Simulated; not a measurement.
**CH4F2NSi: comparison of dispersion corrections**

A script is to give a comparison of dispersion corrections; the system is CH4F2NSi. SMILES: [CH2][Si](N)(F)F.

Computed with the Python package of the program. The levels of theory stand in the script.

**1. The structure**

Bond lengths: C1–Si2 1.711 Å, Si2–N3 1.682 Å, Si2–F4 1.601 Å, Si2–F5 1.590 Å, C1–H6 1.128 Å, C1–H7 1.097 Å, N3–H8 0.957 Å, N3–H9 1.055 Å. Angles: C1–Si2–N3 109.6°, C1–Si2–F4 111.9°, C1–Si2–F5 111.4°, N3–Si2–F4 107.3°, N3–Si2–F5 109.2°, F4–Si2–F5 107.2°, Si2–C1–H6 122.5°, Si2–C1–H7 122.1°, H6–C1–H7 115.2°, Si2–N3–H8 107.1°, Si2–N3–H9 106.0°, H8–N3–H9 106.0°.

The script holds or builds the structure itself.

**2. The script**

Input file disp_ch4f2nsi.py:

```python
"""Dispersion corrections for CH4F2NSi."""

import dft as az

GEOMETRY = """
C    -0.71720    1.14120   -0.61400
Si    0.46340   -0.01340   -0.16580
N    -0.10280   -0.92340    1.13090
F     0.78710   -1.03200   -1.35780
F     1.83240    0.68540    0.24220
H    -1.14090    1.89000    0.11520
H    -1.07400    1.24030   -1.64630
H    -0.69220   -1.58650    0.77330
H     0.73280   -1.44800    1.50520
"""

ch4f2nsi = az.Crystal.molecule()
for line in GEOMETRY.strip().splitlines():
    symbol, *xyz = line.split()
    ch4f2nsi = ch4f2nsi.atom(symbol, [float(v) for v in xyz])

job = (
    ch4f2nsi.calculation()
    .basis(gaussian="def2-SVP")
    .spin("collinear", total=1)
)
for name in ["r2scan", "revpbe"]:
    for correction in ("d3bj", "d4"):
        summary = job.functional(name, dispersion=correction).run(threads=1, backend="cpu").report
        print(f"{name:8s} {correction:5s} total {summary['free_energy_ev']:.5f} eV, of which dispersion {1000 * summary['dispersion']['energy']['ev']:.2f} meV")
```

**3. The calls as engine input**

The package turns the script's settings into the engine's input (first run):

```yaml
crystal:
  periodic: [false, false, false]
  atoms:
    - { symbol: C, position_ang: [-0.7172, 1.1412, -0.614] }
    - { symbol: Si, position_ang: [0.4634, -0.0134, -0.1658] }
    - { symbol: "N", position_ang: [-0.1028, -0.9234, 1.1309] }
    - { symbol: F, position_ang: [0.7871, -1.032, -1.3578] }
    - { symbol: F, position_ang: [1.8324, 0.6854, 0.2422] }
    - { symbol: H, position_ang: [-1.1409, 1.89, 0.1152] }
    - { symbol: H, position_ang: [-1.074, 1.2403, -1.6463] }
    - { symbol: H, position_ang: [-0.6922, -1.5865, 0.7733] }
    - { symbol: H, position_ang: [0.7328, -1.448, 1.5052] }
basis:
  gaussian:
    orbitals: def2-SVP
hamiltonian:
  xc: r2scan
  dispersion: d3bj
magnetization:
  spin_polarized: true
  initial_magnetization: 1.0
```

**4. Launch**

Run with:

```console
$ python disp_ch4f2nsi.py
```

Log:

```text
DeckWarning: the engine holds no damping parameters fitted to this dispersion correction and functional, so the run takes those fitted to r2scan beside the three-body term, which d3bj leaves out (hamiltonian.dispersion, under Limitations)
r2scan   d3bj  total -15892.83743 eV, of which dispersion -45.41 meV
r2scan   d4    total -15892.83432 eV, of which dispersion -42.30 meV
revpbe   d3bj  total -15892.91044 eV, of which dispersion -427.67 meV
revpbe   d4    total -15893.05722 eV, of which dispersion -574.45 meV
```

(Warnings from the package without file and line.)

Wall time 27 s (1 thread of Arm Neoverse V1, shared host); peak memory 0.26 GiB.

**5. Inputs of later runs**

The engine's inputs for the other runs:

Run 2, against run 1:

```diff
@@ -18 +18 @@
-  dispersion: d3bj
+  dispersion: d4
```

Run 3, against run 1:

```diff
@@ -17 +17 @@
-  xc: r2scan
+  xc: revpbe
```

Run 4, against run 1:

```diff
@@ -17,2 +17,2 @@
-  xc: r2scan
-  dispersion: d3bj
+  xc: revpbe
+  dispersion: d4
```

**6. The runs side by side**

One row for each of the 4 runs:

| run | functional | dispersion | energy (eV) | <S²> | SCF cycles | CPU time (s) |
| --- | --- | --- | --- | --- | --- | --- |
| 1 | r2scan | d3bj | -15892.8374 | 0.75 | 17 | 9.6 |
| 2 | r2scan | d4 | -15892.8343 | 0.75 | 17 | 9.5 |
| 3 | revpbe | d3bj | -15892.9104 | 0.75 | 19 | 3.7 |
| 4 | revpbe | d4 | -15893.0572 | 0.75 | 19 | 3.7 |

Totals under unlike functionals or potentials can't be compared directly.

**7. Summary of results**

| quantity | value |
| --- | --- |
| dispersion energy | -574.45 to -42.3 meV |
| runs compared | 4 |

**Reading.** The dispersion term depends on the functional it is damped for, so it isn't a property of the molecule alone. All 4 runs converged, in 17 to 19 cycles. The geometry is a force-field or estimated start, not a minimum of this method, and the basis set is short of its limit. D4 holds the three-body term, and d3bj doesn't. The species is open-shell (spin multiplicity 2). A dispersion term here runs with damping parameters fitted for another variant or functional.
